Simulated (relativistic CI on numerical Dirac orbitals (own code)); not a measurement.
# Ions with 20 electrons, Hg⁶⁰⁺ to Rn⁶⁶⁺: levels along an isoelectronic sequence

Aim: follow the lowest levels of 20-electron ions as the nuclear charge grows, with one list of configurations.

Program: relativistic CI on numerical Dirac orbitals (own code) version 2. Level of theory: Dirac-Coulomb-Breit CI, KLI orbitals optimised for each configuration, model QED (radiative potential, 1s self-energy scaled to tabulated hydrogen-like ionisation energies). These are calculated values, not measurements, unless marked.

### 1 The atom as given

```
electrons      : 20
ions           : Hg⁶⁰⁺, Tl⁶¹⁺, Pb⁶²⁺, Bi⁶³⁺, Po⁶⁴⁺, At⁶⁵⁺, Rn⁶⁶⁺
configurations : [Ar] 3d2; [Ar] 4s2; [Ar] 3d 4s; [Ne] 3s2 3p5 3d3; [Ne] 3s 3p6 3d3; [Ne] 3p6 3d4; [Ar] 3d 4p
```

### 2 Hg⁶⁰⁺ (Z = 80)

Settings, as recorded:

```ini
atom Hg  Z=80  charge=60  electrons=20
nucleus A=202  rms_radius_fm=5.4648
hamiltonian dirac-coulomb  breit=on  qed=on  c_scale=1
orbitals kli  potential=per-configuration
slater_scale 1
correlation none
mixing on
configurations
  [Ar] 3d2
  [Ar] 4s2
  [Ar] 3d 4s
  [Ne] 3s2 3p5 3d3
  [Ne] 3s 3p6 3d3
  [Ne] 3p6 3d4
  [Ar] 3d 4p
end
```

From the run's result record (rounded, not every field):

```text
status: converged
levels [i, E_cm, J2, conf, term, w_term, jj, w_jj, g, tau_s]:
  - [0, 0, 4, "3s2 3p6 3d2", "3F", 0.7191, "3d3/2^2", 0.9969, 0.7627, "-"]
  - [1, 219058.71, 0, "3s2 3p6 3d2", "3P", 0.6786, "3d3/2^2", 0.9928, "-", 0.03727]
  - [2, 849409.32, 6, "3s2 3p6 3d2", "3F", 0.9998, "3d3/2 3d5/2", 0.9998, 1.069, 8.966e-08]
  - [3, 944729.31, 4, "3s2 3p6 3d2", "3P", 0.4961, "3d3/2 3d5/2", 0.9962, 1.161, 1.867e-07]
  - [4, 975037.4, 8, "3s2 3p6 3d2", "1G", 0.7245, "3d3/2 3d5/2", 0.9918, 1.054, 7.744e-05]
  - [5, 991307.67, 2, "3s2 3p6 3d2", "3P", 0.9994, "3d3/2 3d5/2", 0.9994, 1.487, 1.583e-07]
  - [6, 1772270.7, 8, "3s2 3p6 3d2", "3F", 0.7245, "3d5/2^2", 0.9919, 1.167, 6.804e-08]
  - [7, 1851115.3, 4, "3s2 3p6 3d2", "1D", 0.4715, "3d5/2^2", 0.9987, 1.199, 6.495e-08]
  - [8, 2076007.9, 0, "3s2 3p6 3d2", "1S", 0.6788, "3d5/2^2", 0.9928, "-", 4.59e-08]
  - [9, 2441406.1, 4, "3s2 3p5 3d3", "3D*", 0.2751, "3p3/2^3 3d3/2^3", 0.9791, 1.078, 8.773e-11]
  - [10, 2492393.2, 2, "3s2 3p5 3d3", "5D*", 0.2617, "3p3/2^3 3d3/2^3", 0.9523, 1.01, 6.138e-11]
  - [11, 2525357.8, 0, "3s2 3p5 3d3", "5D*", 0.4708, "3p3/2^3 3d3/2^3", 0.9783, "-", 7.008e-09]
  - [12, 2535958.6, 6, "3s2 3p5 3d3", "3F*", 0.2513, "3p3/2^3 3d3/2^3", 0.9841, 1.048, 2.16e-10]
  - [13, 3206138.1, 6, "3s2 3p5 3d3", "5F*", 0.386, "3p3/2^3 3d3/2^2 3d5/2", 0.9813, 1.262, 1.191e-10]
  - [14, 3257864.9, 8, "3s2 3p5 3d3", "5G*", 0.3462, "3p3/2^3 3d3/2^2 3d5/2", 0.9823, 1.184, 2.111e-10]
  - [15, 3272210.3, 4, "3s2 3p5 3d3", "5S*", 0.2719, "3p3/2^3 3d3/2^2 3d5/2", 0.9827, 1.487, 8.092e-11]
  - [16, 3300740.9, 4, "3s2 3p5 3d3", "5D*", 0.4178, "3p3/2^3 3d3/2^2 3d5/2", 0.9657, 1.123, 4.459e-11]
  - [17, 3315779.5, 2, "3s2 3p5 3d3", "5D*", 0.4008, "3p3/2^3 3d3/2^2 3d5/2", 0.9847, 0.9669, 5.012e-11]
  - [18, 3331749.5, 10, "3s2 3p5 3d3", "3G*", 0.3216, "3p3/2^3 3d3/2^2 3d5/2", 0.9764, 1.138, 8.194e-11]
  - [19, 3334760.8, 12, "3s2 3p5 3d3", "3H*", 0.4278, "3p3/2^3 3d3/2^2 3d5/2", 0.9933, 1.102, 0.04159]
  - "... 20 more rows left out ..."
lines, the strongest and those to the lowest levels [upper, lower, type, S_au, A_per_s, branching]:
  - [2, 0, "M1", 4.723, 1.115e+07, 0.9999]
  - [3, 0, "M1", 1.175, 5.345e+06, 0.9981]
  - [4, 0, "E2", 0.000169, 1854, 0.1435]
  - [4, 2, "M1", 1.861, 1.106e+04, 0.8565]
  - [5, 0, "M1", 0.08903, 7.798e+05, 0.1234]
  - [5, 1, "M1", 1.337, 5.534e+06, 0.8758]
  - [6, 2, "M1", 4.81, 1.133e+07, 0.7709]
  - [7, 2, "M1", 0.3993, 2.165e+06, 0.1406]
  - [32, 0, "E1", 0.07378, 1.555e+12, 0.9942]
  - [33, 0, "E1", 0.07578, 1.15e+12, 0.9963]
n_levels_all: 208
total_energy [Ha]: -15895.413913
configurations [conf, odd, states, E_av_cm, breit_Ha, qed_Ha, corr_Ha]:
  - ["3s2 3p6 3d2", 0, 45, 1.11356e+06, 19.95, 15.45, "-"]
  - ["3s2 3p6 4s2", 0, 1, 4.08531e+07, 19.87, 15.64, "-"]
  - ["3s2 3p6 3d 4s", 0, 20, 2.07973e+07, 19.91, 15.55, "-"]
  - ["3s2 3p5 3d3", 1, 720, 5.52547e+06, 19.75, 15.42, "-"]
  - ["3s 3p6 3d3", 0, 240, 1.0219e+07, 19.81, 15.21, "-"]
  - ["3p6 3d4", 0, 210, 1.94289e+07, 19.69, 14.97, "-"]
  - ["3s2 3p6 3d 4p", 1, 60, 2.25978e+07, 19.93, 15.47, "-"]
radial 3s2 3p6 3d2 [Ha, bohr]: {"<r^-3>(3d)": 948.47, "<r^1>(3d)": 0.1509, "<r^2>(3d)": 0.026318, "<r^4>(3d)": 0.0011537, "F2(3d,3d)": 3.096, "F4(3d,3d)": 2.003, "zeta(3d)": 1.6082}
```

Wall time 0.23 s (1 thread, shared host).

### 3 Tl⁶¹⁺ (Z = 81)

Changes to the settings of step 2:

```diff
@@ -1,3 +1,3 @@
-atom Hg  Z=80  charge=60  electrons=20
-nucleus A=202  rms_radius_fm=5.4648
+atom Tl  Z=81  charge=61  electrons=20
+nucleus A=205  rms_radius_fm=5.4759
 hamiltonian dirac-coulomb  breit=on  qed=on  c_scale=1
```

Results of the run:

```text
status: converged
levels [i, E_cm, J2, conf, term, w_term, jj, w_jj, g, tau_s]:
  - [0, 0, 4, "3s2 3p6 3d2", "3F", 0.7173, "3d3/2^2", 0.9971, 0.7631, "-"]
  - [1, 223224.11, 0, "3s2 3p6 3d2", "3P", 0.6755, "3d3/2^2", 0.9933, "-", 0.03598]
  - [2, 901634.38, 6, "3s2 3p6 3d2", "3F", 0.9998, "3d3/2 3d5/2", 0.9998, 1.068, 7.519e-08]
  - [3, 998411.68, 4, "3s2 3p6 3d2", "3P", 0.4965, "3d3/2 3d5/2", 0.9965, 1.16, 1.572e-07]
  - [4, 1029232.2, 8, "3s2 3p6 3d2", "1G", 0.7281, "3d3/2 3d5/2", 0.9926, 1.053, 7.278e-05]
  - [5, 1046125.9, 2, "3s2 3p6 3d2", "3P", 0.9994, "3d3/2 3d5/2", 0.9994, 1.487, 1.317e-07]
  - [6, 1877631, 8, "3s2 3p6 3d2", "3F", 0.7282, "3d5/2^2", 0.9926, 1.168, 5.719e-08]
  - [7, 1958219.5, 4, "3s2 3p6 3d2", "1D", 0.4719, "3d5/2^2", 0.9988, 1.198, 5.468e-08]
  - [8, 2186329, 0, "3s2 3p6 3d2", "1S", 0.6757, "3d5/2^2", 0.9933, "-", 3.917e-08]
  - [9, 2482911.6, 4, "3s2 3p5 3d3", "3D*", 0.2758, "3p3/2^3 3d3/2^3", 0.9805, 1.077, 8.265e-11]
  - [10, 2535801.9, 2, "3s2 3p5 3d3", "5D*", 0.2587, "3p3/2^3 3d3/2^3", 0.9552, 1.012, 5.69e-11]
  - [11, 2568467.4, 0, "3s2 3p5 3d3", "3P*", 0.4664, "3p3/2^3 3d3/2^3", 0.9803, "-", 7.842e-09]
  - [12, 2578518.1, 6, "3s2 3p5 3d3", "3F*", 0.2518, "3p3/2^3 3d3/2^3", 0.9853, 1.048, 2.008e-10]
  - [13, 3298132.7, 6, "3s2 3p5 3d3", "5F*", 0.3857, "3p3/2^3 3d3/2^2 3d5/2", 0.9827, 1.261, 1.126e-10]
  - "... 26 more rows left out ..."
n_levels_all: 208
total_energy [Ha]: -16353.806276
configurations [conf, odd, states, E_av_cm, breit_Ha, qed_Ha, corr_Ha]:
  - ["3s2 3p6 3d2", 0, 45, 1.17764e+06, 20.81, 16.18, "-"]
  - ["3s2 3p6 4s2", 0, 1, 4.20696e+07, 20.73, 16.38, "-"]
  - ["3s2 3p6 3d 4s", 0, 20, 2.14353e+07, 20.77, 16.28, "-"]
  - ["3s2 3p5 3d3", 1, 720, 5.74686e+06, 20.6, 16.14, "-"]
  - ["3s 3p6 3d3", 0, 240, 1.06498e+07, 20.67, 15.92, "-"]
  - ["3p6 3d4", 0, 210, 2.02278e+07, 20.54, 15.67, "-"]
  - ["3s2 3p6 3d 4p", 1, 60, 2.33175e+07, 20.79, 16.2, "-"]
```

It took 0.22 s on 1 thread, shared host.

### 4 Pb⁶²⁺ (Z = 82)

Changes to the settings of step 3:

```diff
@@ -1,3 +1,3 @@
-atom Tl  Z=81  charge=61  electrons=20
-nucleus A=205  rms_radius_fm=5.4759
+atom Pb  Z=82  charge=62  electrons=20
+nucleus A=208  rms_radius_fm=5.5012
 hamiltonian dirac-coulomb  breit=on  qed=on  c_scale=1
```

Results of the run:

```text
status: converged
levels [i, E_cm, J2, conf, term, w_term, jj, w_jj, g, tau_s]:
  - [0, 0, 4, "3s2 3p6 3d2", "3F", 0.7155, "3d3/2^2", 0.9973, 0.7634, "-"]
  - [1, 227402.5, 0, "3s2 3p6 3d2", "3P", 0.6726, "3d3/2^2", 0.9938, "-", 0.03476]
  - [2, 956236.55, 6, "3s2 3p6 3d2", "3F", 0.9998, "3d3/2 3d5/2", 0.9998, 1.068, 6.322e-08]
  - [3, 1054476.5, 4, "3s2 3p6 3d2", "3P", 0.4968, "3d3/2 3d5/2", 0.9968, 1.159, 1.327e-07]
  - [4, 1085784.7, 8, "3s2 3p6 3d2", "1G", 0.7316, "3d3/2 3d5/2", 0.9932, 1.051, 6.813e-05]
  - [5, 1103340, 2, "3s2 3p6 3d2", "3P", 0.9994, "3d3/2 3d5/2", 0.9994, 1.487, 1.099e-07]
  - [6, 1987754, 8, "3s2 3p6 3d2", "3F", 0.7316, "3d5/2^2", 0.9932, 1.168, 4.818e-08]
  - [7, 2070088.9, 4, "3s2 3p6 3d2", "1D", 0.4723, "3d5/2^2", 0.9989, 1.197, 4.614e-08]
  - [8, 2301441.2, 0, "3s2 3p6 3d2", "1S", 0.6728, "3d5/2^2", 0.9938, "-", 3.347e-08]
  - [9, 2524595, 4, "3s2 3p5 3d3", "3D*", 0.2765, "3p3/2^3 3d3/2^3", 0.9819, 1.075, 7.803e-11]
  - [10, 2579392.4, 2, "3s2 3p5 3d3", "5D*", 0.2558, "3p3/2^3 3d3/2^3", 0.958, 1.013, 5.289e-11]
  - [11, 2611751.1, 0, "3s2 3p5 3d3", "3P*", 0.4708, "3p3/2^3 3d3/2^3", 0.982, "-", 8.814e-09]
  - [12, 2621249.1, 6, "3s2 3p5 3d3", "3F*", 0.2523, "3p3/2^3 3d3/2^3", 0.9864, 1.048, 1.872e-10]
  - [13, 3392687.3, 6, "3s2 3p5 3d3", "5F*", 0.3854, "3p3/2^3 3d3/2^2 3d5/2", 0.984, 1.259, 1.065e-10]
  - "... 26 more rows left out ..."
n_levels_all: 208
total_energy [Ha]: -16820.567276
configurations [conf, odd, states, E_av_cm, breit_Ha, qed_Ha, corr_Ha]:
  - ["3s2 3p6 3d2", 0, 45, 1.24458e+06, 21.7, 16.93, "-"]
  - ["3s2 3p6 4s2", 0, 1, 4.32991e+07, 21.62, 17.14, "-"]
  - ["3s2 3p6 3d 4s", 0, 20, 2.20811e+07, 21.66, 17.04, "-"]
  - ["3s2 3p5 3d3", 1, 720, 5.97712e+06, 21.48, 16.89, "-"]
  - ["3s 3p6 3d3", 0, 240, 1.10987e+07, 21.55, 16.66, "-"]
  - ["3p6 3d4", 0, 210, 2.10602e+07, 21.42, 16.4, "-"]
  - ["3s2 3p6 3d 4p", 1, 60, 2.40488e+07, 21.68, 16.95, "-"]
```

It took 0.22 s on 1 thread, shared host.

[end of part 1 of 2]
